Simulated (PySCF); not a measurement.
**C₅H₇FOS: a tour of settings**

Which settings matter for C₅H₇FOS (`O=[S@@]1C=CCC[C@H]1F`)?

The runs use PySCF 2.14.0, with density-fitted response routines of our own; the level of theory stands in each step. All values are computed, except where a source is named. Atoms are numbered from 0 throughout.

## 1. Starting geometry

15 atoms, charge 0, multiplicity 1; geometry from: GFN2-xTB.

Bonds of the start (Å): O0–S1 1.47, S1–C2 1.82, C2–C3 1.32, C3–C4 1.49, C4–C5 1.53, C5–C6 1.51, C6–F7 1.37, C6–S1 1.88, C2–H8 1.08, C3–H9 1.08, C4–H10 1.10, C4–H11 1.09, C5–H12 1.09, C5–H13 1.09, C6–H14 1.10.

## 2. Nuclear shieldings: HF/IGLO-II

What the job is given:

```
{"job": {"kind": "nmr", "xc": "HF", "basis": "IGLO-II", "pop": false, "scf": {"guess": "vsap"}}, "charge": 0, "multiplicity": 1}
O      1.301622     1.912790    -1.184619
S      1.066856     1.640388     0.236917
C      1.638101    -0.059329     0.523676
C      0.928492    -1.159784     0.354570
C     -0.494850    -1.235670    -0.089217
C     -1.026061     0.076850    -0.658503
C     -0.764084     1.222982     0.293182
F     -1.105069     0.925239     1.586201
H      2.664632    -0.087185     0.852042
H      1.385592    -2.119487     0.568970
H     -1.099898    -1.532256     0.774943
H     -0.594398    -2.025842    -0.836875
H     -2.094454    -0.013919    -0.864643
H     -0.512938     0.326232    -1.591195
H     -1.297956     2.136980     0.012639
```

Method: GIAO HF/IGLO-II NMR shielding, non-relativistic, gas phase.

Launch:

```bash
$ OMP_NUM_THREADS=1 python probes_run.py task.json out
```

The driver reads the jobs from task.json and runs them one after another.

Standard output:

```text
final grid: 128208 points
cycle   1  E = -764.5014706112  dE = -1.192e+00  |g| = 1.765e+00  |ddm| = 3.917e+00
cycle   2  E = -764.9642233806  dE = -4.628e-01  |g| = 1.117e+00  |ddm| = 2.551e+00
cycle   3  E = -765.2253925990  dE = -2.612e-01  |g| = 1.026e-01  |ddm| = 8.984e-01
cycle   4  E = -765.2282006820  dE = -2.808e-03  |g| = 4.922e-02  |ddm| = 1.373e-01
cycle   5  E = -765.2287916591  dE = -5.910e-04  |g| = 1.014e-02  |ddm| = 5.372e-02
cycle   6  E = -765.2288447688  dE = -5.311e-05  |g| = 3.199e-03  |ddm| = 2.229e-02
cycle   7  E = -765.2288487209  dE = -3.952e-06  |g| = 1.144e-03  |ddm| = 5.336e-03
cycle   8  E = -765.2288493484  dE = -6.276e-07  |g| = 4.947e-04  |ddm| = 2.166e-03
cycle   9  E = -765.2288494728  dE = -1.243e-07  |g| = 1.753e-04  |ddm| = 1.014e-03
cycle  10  E = -765.2288494955  dE = -2.274e-08  |g| = 5.803e-05  |ddm| = 4.246e-04
cycle  11  E = -765.2288494991  dE = -3.573e-09  |g| = 2.141e-05  |ddm| = 1.906e-04
cycle  12  E = -765.2288494995  dE = -4.018e-10  |g| = 8.907e-06  |ddm| = 6.248e-05
converged SCF energy = -765.2288494995

GIAO shielding tensors (ppm)
atom      isotropic    diamagn.    paramagn.     s11        s22        s33       span
  0 O      309.020     403.093     -94.074    157.351    296.730    472.979    315.627
  1 S      262.577    1052.122    -789.544     84.499    167.443    535.790    451.292
  2 C       62.671     248.852    -186.180    -54.484     84.554    157.943    212.427
  3 C       50.426     250.206    -199.780    -79.578     54.908    175.949    255.527
  4 C      173.739     239.442     -65.703    162.412    176.289    182.516     20.104
  5 C      176.565     243.360     -66.794    169.125    174.856    185.715     16.591
  6 C      103.129     236.221    -133.092     72.354     86.501    150.533     78.179
  7 F      430.375     473.603     -43.228    399.086    423.443    468.595     69.509
  8 H       25.921      29.652      -3.731     23.744     25.832     28.187      4.443
  9 H       25.726      29.557      -3.831     23.304     26.025     27.849      4.545
 10 H       30.018      29.657       0.361     25.956     27.951     36.148     10.192
 11 H       30.374      29.975       0.399     25.173     28.234     37.713     12.540
 12 H       30.446      30.494      -0.048     25.136     28.282     37.920     12.784
 13 H       29.388      30.904      -1.517     24.817     28.597     34.749      9.932
 14 H       27.311      29.803      -2.492     24.373     26.477     31.083      6.710
```

It took 13 s on 1 thread of Intel Xeon 6975P-C, shared host; peak memory 0.87 GiB.

Shifts follow as δ = σ(reference) − σ, with reference shieldings (ppm) from runs at the same level and on the same kind of geometry: 1H TMS 32.54, 13C TMS 196.0, 19F CFCl3 250.6, 17O H2O 335.2. The references are single molecules in the gas phase, so shifts against H2O, NH3, PH3, H3PO4 or CFCl3 are not on the usual liquid scales and can be off by tens of ppm.

```csv
atoms,environment,σ (ppm),δ (ppm)
C3,alkene CH,50.4,145.5
C2,alkene CH,62.7,133.3
C6,sp3 CH bonded to F and S,103.1,92.8
C4,allylic sp3 CH2,173.7,22.2
C5,sp3 CH2 in a ring,176.6,19.4
H9,hydrogen on an alkene CH,25.73,6.81
H8,hydrogen on an alkene CH,25.92,6.62
H14,hydrogen on an sp3 CH bonded to F and S,27.31,5.23
H13,hydrogen on an sp3 CH2 in a ring,29.39,3.15
H10,hydrogen on an allylic sp3 CH2,30.02,2.52
H11,hydrogen on an allylic sp3 CH2,30.37,2.16
H12,hydrogen on an sp3 CH2 in a ring,30.45,2.09
O0,S=O oxygen,309.0,26.2
S1,sulfoxide sulfur,263,–
F7,fluorine on an sp3 carbon,430.4,-179.7
```

Ring of atoms S1, C2, C3, C4, C5, C6: NICS(0) 0.8, NICS(1) -1.2, NICS(1)zz 2.7 ppm (means of both faces).

## 3. Spin-spin couplings: PBE0/def2-SVP

What the job is given:

```
{"job": {"kind": "j", "xc": "PBE0", "basis": "def2-SVP", "scf": {"max_cycle": 98}}, "charge": 0, "multiplicity": 1}
O      1.431784     2.104069    -1.303081
S      1.173542     1.804427     0.260609
C      1.801911    -0.065262     0.576044
C      1.021341    -1.275762     0.390027
C     -0.544335    -1.359237    -0.098139
C     -1.128667     0.084535    -0.724353
C     -0.840492     1.345280     0.322500
F     -1.215576     1.017763     1.744821
H      2.931095    -0.095904     0.937246
H      1.524151    -2.331436     0.625867
H     -1.209888    -1.685482     0.852437
H     -0.653838    -2.228426    -0.920563
H     -2.303899    -0.015311    -0.951107
H     -0.564232     0.358855    -1.750314
H     -1.427752     2.350678     0.013903
```

Method: PBE0/def2-SVP indirect spin-spin coupling, non-relativistic, gas phase.

Standard output:

```text
final grid: 128208 points
cycle   1  E = -766.5900624902  dE =  4.477e-02  |g| = 1.083e+00  |ddm| = 3.885e+00
cycle   2  E = -762.5486439655  dE =  4.041e+00  |g| = 3.742e+00  |ddm| = 5.288e+00
cycle   3  E = -766.7820492334  dE = -4.233e+00  |g| = 5.533e-01  |ddm| = 4.908e+00
cycle   4  E = -766.8308605268  dE = -4.881e-02  |g| = 3.230e-01  |ddm| = 8.456e-01
cycle   5  E = -766.8501345272  dE = -1.927e-02  |g| = 6.611e-02  |ddm| = 2.823e-01
cycle   6  E = -766.8510629046  dE = -9.284e-04  |g| = 3.537e-02  |ddm| = 9.481e-02
cycle   7  E = -766.8513867703  dE = -3.239e-04  |g| = 1.078e-02  |ddm| = 3.808e-02
cycle   8  E = -766.8514117687  dE = -2.500e-05  |g| = 3.567e-03  |ddm| = 1.092e-02
cycle   9  E = -766.8514150941  dE = -3.325e-06  |g| = 9.644e-04  |ddm| = 5.220e-03
cycle  10  E = -766.8514153190  dE = -2.249e-07  |g| = 4.135e-04  |ddm| = 1.628e-03
cycle  11  E = -766.8514153663  dE = -4.734e-08  |g| = 9.042e-05  |ddm| = 6.448e-04
cycle  12  E = -766.8514153685  dE = -2.178e-09  |g| = 1.965e-05  |ddm| = 1.108e-04
cycle  13  E = -766.8514153686  dE = -1.103e-10  |g| = 9.887e-06  |ddm| = 3.617e-05
converged SCF energy = -766.8514153686

Indirect spin-spin couplings (Hz)
  i      j    bonds     total        FC       PSO       DSO        SD
  0 O    2 C    2    -22.925   -23.325     0.392     0.008         -
  0 O    3 C    3      0.355    -0.541     0.880     0.015         -
  0 O    4 C    4     -0.446    -0.550     0.094     0.010         -
  0 O    5 C    3     -0.630    -0.666     0.051    -0.014         -
  0 O    6 C    2    -27.142   -28.445     1.309    -0.006         -
  0 O    7 F    3    -15.949    -5.744    -1.985     0.174    -8.394
  0 O    8 H    3      0.144     0.346    -0.304     0.103         -
  0 O    9 H    4     -1.455    -1.627     0.050     0.123         -
  0 O   10 H    5     -0.306    -0.365    -0.075     0.134         -
  0 O   12 H    4     -1.099    -1.097    -0.088     0.087         -
  0 O   14 H    3      0.850     0.948    -0.090    -0.008         -
  1 S    2 C    1    -38.274   -37.608    -0.711     0.045         -
  1 S    3 C    2     -0.154    -0.317     0.161     0.001         -
  1 S    4 C    3     -0.904    -0.830    -0.075     0.002         -
  1 S    5 C    2      0.653     0.435     0.208     0.010         -
  1 S    6 C    1    -32.066   -31.957    -0.160     0.050         -
  1 S    7 F    2      2.870    -1.128    -1.625     0.026     5.597
  1 S    8 H    2      7.043     7.236    -0.191    -0.003         -
  1 S    9 H    3     -0.332    -0.277     0.019    -0.073         -
  1 S   10 H    4      0.168     0.203     0.004    -0.038         -
  1 S   12 H    3      0.396     0.441     0.025    -0.071         -
  1 S   13 H    3     -0.060    -0.005    -0.096     0.042         -
  1 S   14 H    2      4.817     4.835    -0.039     0.021         -
  2 C    3 C    1    210.904   219.520    -8.778     0.162         -
  2 C    4 C    2    -15.996   -15.651    -0.349     0.004         -
  2 C    5 C    3      7.224     7.303    -0.110     0.031         -
  2 C    6 C    2     -6.669    -6.742     0.023     0.050         -
  2 C    7 F    3     -4.347    -4.435     0.056     0.078    -0.047
  2 C    8 H    1    270.833   270.491    -0.307     0.649         -
  2 C    9 H    2    -19.155   -17.761    -1.151    -0.242         -
  2 C   10 H    3     23.277    23.370     0.057    -0.151         -
  2 C   11 H    3     16.347    16.449     0.139    -0.240         -
  2 C   12 H    4     -1.215    -1.054     0.091    -0.252         -
  2 C   13 H    4     -0.688    -0.668    -0.119     0.099         -
  2 C   14 H    3      4.320     4.511     0.110    -0.301         -
  3 C    4 C    1    103.534   104.541    -1.186     0.179         -
  3 C    5 C    2     -6.998    -6.924    -0.110     0.036         -
  3 C    6 C    3      5.742     5.808    -0.107     0.041         -
  3 C    7 F    4      2.487     1.975     0.413     0.071     0.028
  3 C    8 H    2    -11.144    -9.786    -1.084    -0.275         -
  3 C    9 H    1    249.845   249.288    -0.020     0.576         -
  3 C   10 H    2    -22.781   -22.866     0.061     0.024         -
  3 C   11 H    2    -16.193   -16.126    -0.043    -0.024         -
  3 C   12 H    3      8.969     9.083     0.148    -0.261         -
  3 C   13 H    3      1.348     1.318    -0.043     0.074         -
  3 C   14 H    4     -0.966    -0.801     0.107    -0.272         -
  4 C    5 C    1     80.795    80.867    -0.255     0.183         -
  4 C    6 C    2     -8.110    -8.142    -0.024     0.056         -
  4 C    7 F    3      6.999     7.129    -0.394     0.122     0.142
  4 C    8 H    3     13.049    13.232     0.112    -0.296         -
  4 C    9 H    2      3.311     3.418     0.007    -0.113         -
  4 C   10 H    1    184.541   183.321     0.594     0.626         -
  4 C   11 H    1    190.519   189.305     0.633     0.581         -
  4 C   12 H    2     -3.951    -4.019     0.096    -0.028         -
  4 C   13 H    2     -7.998    -8.063     0.053     0.013         -
  4 C   14 H    3      5.575     5.663     0.179    -0.267         -
  5 C    6 C    1     82.429    83.582    -1.380     0.227         -
  5 C    7 F    2     31.994    30.425    -0.554     0.058     2.065
  5 C    8 H    4     -1.139    -1.033     0.145    -0.251         -
  5 C    9 H    3      7.240     7.335     0.165    -0.260         -
  5 C   10 H    2     -8.150    -8.222     0.061     0.012         -
  5 C   11 H    2     -4.199    -4.283     0.102    -0.018         -
  5 C   12 H    1    192.738   191.538     0.562     0.637         -
  5 C   13 H    1    186.188   185.033     0.455     0.699         -
  5 C   14 H    2      2.118     2.164    -0.054     0.007         -
  6 C    7 F    1   -436.585  -464.500    10.016     0.802    17.096
  6 C    8 H    3      6.397     6.544     0.110    -0.256         -
  6 C    9 H    4     -0.961    -0.860     0.112    -0.213         -
  6 C   10 H    3      1.496     1.441    -0.020     0.075         -
  6 C   11 H    3      9.920     9.972     0.169    -0.222         -
  6 C   12 H    2    -10.496   -10.465    -0.103     0.072         -
  6 C   13 H    2     -1.362    -1.564     0.009     0.192         -
  6 C   14 H    1    244.390   243.946    -0.432     0.876         -
  7 F    8 H    4      1.221     1.423     0.629    -0.643    -0.187
  7 F    9 H    5     -0.976    -0.828     0.499    -0.574    -0.073
  7 F   10 H    4      0.702     0.646    -1.037     0.942     0.152
  7 F   11 H    4      0.597     0.940     0.689    -0.887    -0.145
  7 F   12 H    3     -2.066    -3.479     1.819    -0.206    -0.200
  7 F   13 H    3     36.491    37.542     0.323    -1.214    -0.160
  7 F   14 H    2     62.251    60.484     5.740    -0.389    -3.584
  8 H    9 H    3      7.664     7.825     0.028    -0.190         -
  8 H   10 H    4     -5.390    -5.026     0.678    -1.043         -
  8 H   11 H    4     -3.261    -2.889     0.722    -1.094         -
  8 H   14 H    4      0.867     1.535     0.767    -1.435         -
  9 H   10 H    3      4.237     4.267     0.366    -0.397         -
  9 H   11 H    3      4.330     4.236     0.140    -0.046         -
  9 H   12 H    4      0.428     0.762     0.833    -1.168         -
  9 H   13 H    4     -0.820    -0.562     0.596    -0.854         -
 10 H   11 H    2    -17.702   -17.526     1.253    -1.429         -
 10 H   12 H    3      2.354     2.228     0.038     0.089         -
 10 H   13 H    3      8.186     8.699     1.220    -1.733         -
 10 H   14 H    4     -0.836    -0.513     0.682    -1.005         -
 11 H   12 H    3      0.920     0.909     0.213    -0.202         -
 11 H   13 H    3      2.197     2.062     0.050     0.085         -
 12 H   13 H    2    -13.658   -13.533     1.193    -1.317         -
 12 H   14 H    3      2.353     2.140     0.004     0.209         -
 13 H   14 H    3     -0.111    -0.285     0.191    -0.017         -
```

It took 24 s on 1 thread of Intel Xeon 6975P-C, shared host; peak memory 0.8 GiB.

The run ended normally, but its values are not to be used for the molecule: the state lies near a triplet instability (lowest triplet Hessian root 0.048 Eh), which can inflate the couplings, so they are set aside; all coordinates were scaled by 1.1. Its HOMO lies at -6.83 eV, against -10.20 eV in step 2 (HF/IGLO-II), a different level, so the two don't compare directly.

## 4. NMR shieldings: PBE0/pcSseg-1

What the job is given:

```
{"job": {"kind": "nmr", "xc": "PBE0", "basis": "pcSseg-1", "pop": false, "scf": {"guess": "1e", "max_cycle": 50}}, "charge": 0, "multiplicity": 1}
O      1.301622     1.912790    -1.184619
S      1.066856     1.640388     0.236917
C      1.638101    -0.059329     0.523676
C      0.928492    -1.159784     0.354570
C     -0.494850    -1.235670    -0.089217
C     -1.026061     0.076850    -0.658503
C     -0.764084     1.222982     0.293182
F     -1.105069     0.925239     1.586201
H      2.664632    -0.087185     0.852042
H      1.385592    -2.119487     0.568970
H     -1.099898    -1.532256     0.774943
H     -0.594398    -2.025842    -0.836875
H     -2.094454    -0.013919    -0.864643
H     -0.512938     0.326232    -1.591195
H     -1.297956     2.136980     0.012639
```

Method: GIAO PBE0/pcSseg-1 NMR shielding, non-relativistic, gas phase.

Standard output:

```text
final grid: 128208 points
cycle   1  E = -389.7178198252  dE =  2.089e+02  |g| = 2.338e+01  |ddm| = 1.478e+02
cycle   2  E = -474.5852194155  dE = -8.487e+01  |g| = 3.181e+01  |ddm| = 1.501e+02
cycle   3  E = -669.4312349196  dE = -1.948e+02  |g| = 1.749e+01  |ddm| = 2.773e+01
cycle   4  E = -744.5841262011  dE = -7.515e+01  |g| = 8.475e+00  |ddm| = 1.962e+01
cycle   5  E = -740.6619838274  dE =  3.922e+00  |g| = 7.521e+00  |ddm| = 1.991e+01
cycle   6  E = -763.5756939014  dE = -2.291e+01  |g| = 3.513e+00  |ddm| = 1.517e+01
cycle   7  E = -763.7081998442  dE = -1.325e-01  |g| = 3.496e+00  |ddm| = 9.887e+00
cycle   8  E = -767.2386872521  dE = -3.530e+00  |g| = 5.611e-01  |ddm| = 8.532e+00
cycle   9  E = -767.2502006829  dE = -1.151e-02  |g| = 5.614e-01  |ddm| = 1.100e+00
cycle  10  E = -767.3205960350  dE = -7.040e-02  |g| = 8.685e-02  |ddm| = 4.923e-01
cycle  11  E = -767.3222064689  dE = -1.610e-03  |g| = 3.775e-02  |ddm| = 1.079e-01
cycle  12  E = -767.3225202132  dE = -3.137e-04  |g| = 1.478e-02  |ddm| = 5.541e-02
cycle  13  E = -767.3225723028  dE = -5.209e-05  |g| = 6.075e-03  |ddm| = 2.182e-02
cycle  14  E = -767.3225813945  dE = -9.092e-06  |g| = 1.772e-03  |ddm| = 9.640e-03
cycle  15  E = -767.3225821050  dE = -7.105e-07  |g| = 4.991e-04  |ddm| = 1.840e-03
cycle  16  E = -767.3225821486  dE = -4.351e-08  |g| = 2.236e-04  |ddm| = 6.426e-04
cycle  17  E = -767.3225821591  dE = -1.051e-08  |g| = 4.960e-05  |ddm| = 2.410e-04
cycle  18  E = -767.3225821596  dE = -5.259e-10  |g| = 2.048e-05  |ddm| = 6.500e-05
converged SCF energy = -767.3225821596

GIAO shielding tensors (ppm)
atom      isotropic    diamagn.    paramagn.     s11        s22        s33       span
  0 O      258.574     398.132    -139.559     65.477    275.642    434.602    369.126
  1 S      211.770    1051.133    -839.364     -3.558    121.758    517.109    520.667
  2 C       47.598     260.377    -212.779    -59.801     61.358    141.238    201.039
  3 C       42.128     253.348    -211.220    -77.169     37.466    166.086    243.255
  4 C      161.280     247.462     -86.182    145.704    166.137    171.998     26.294
  5 C      166.046     250.256     -84.210    155.600    165.127    177.410     21.811
  6 C       80.608     247.560    -166.952     43.343     64.168    134.313     90.970
  7 F      396.668     475.150     -78.482    356.410    390.678    442.917     86.507
  8 H       24.987      29.800      -4.813     23.193     25.104     26.663      3.471
  9 H       24.884      29.266      -4.382     22.657     24.835     27.159      4.502
 10 H       29.026      29.342      -0.317     25.172     27.158     34.747      9.575
 11 H       29.457      29.275       0.182     24.597     27.600     36.174     11.577
 12 H       29.620      29.810      -0.190     24.646     27.484     36.730     12.083
 13 H       28.672      30.471      -1.799     24.188     27.910     33.919      9.731
 14 H       26.124      29.698      -3.574     23.081     26.049     29.241      6.160
```

It took 24 s on 1 thread of Intel Xeon 6975P-C, shared host; peak memory 0.88 GiB.

Despite a poor start guess, the SCF converged in 18 cycles.

In short: δ C3 144.8, C2 139.3, C6 106.3, C4 25.6, H9 6.83, H8 6.73 ppm.

(Part 1 of 2 ends here.)
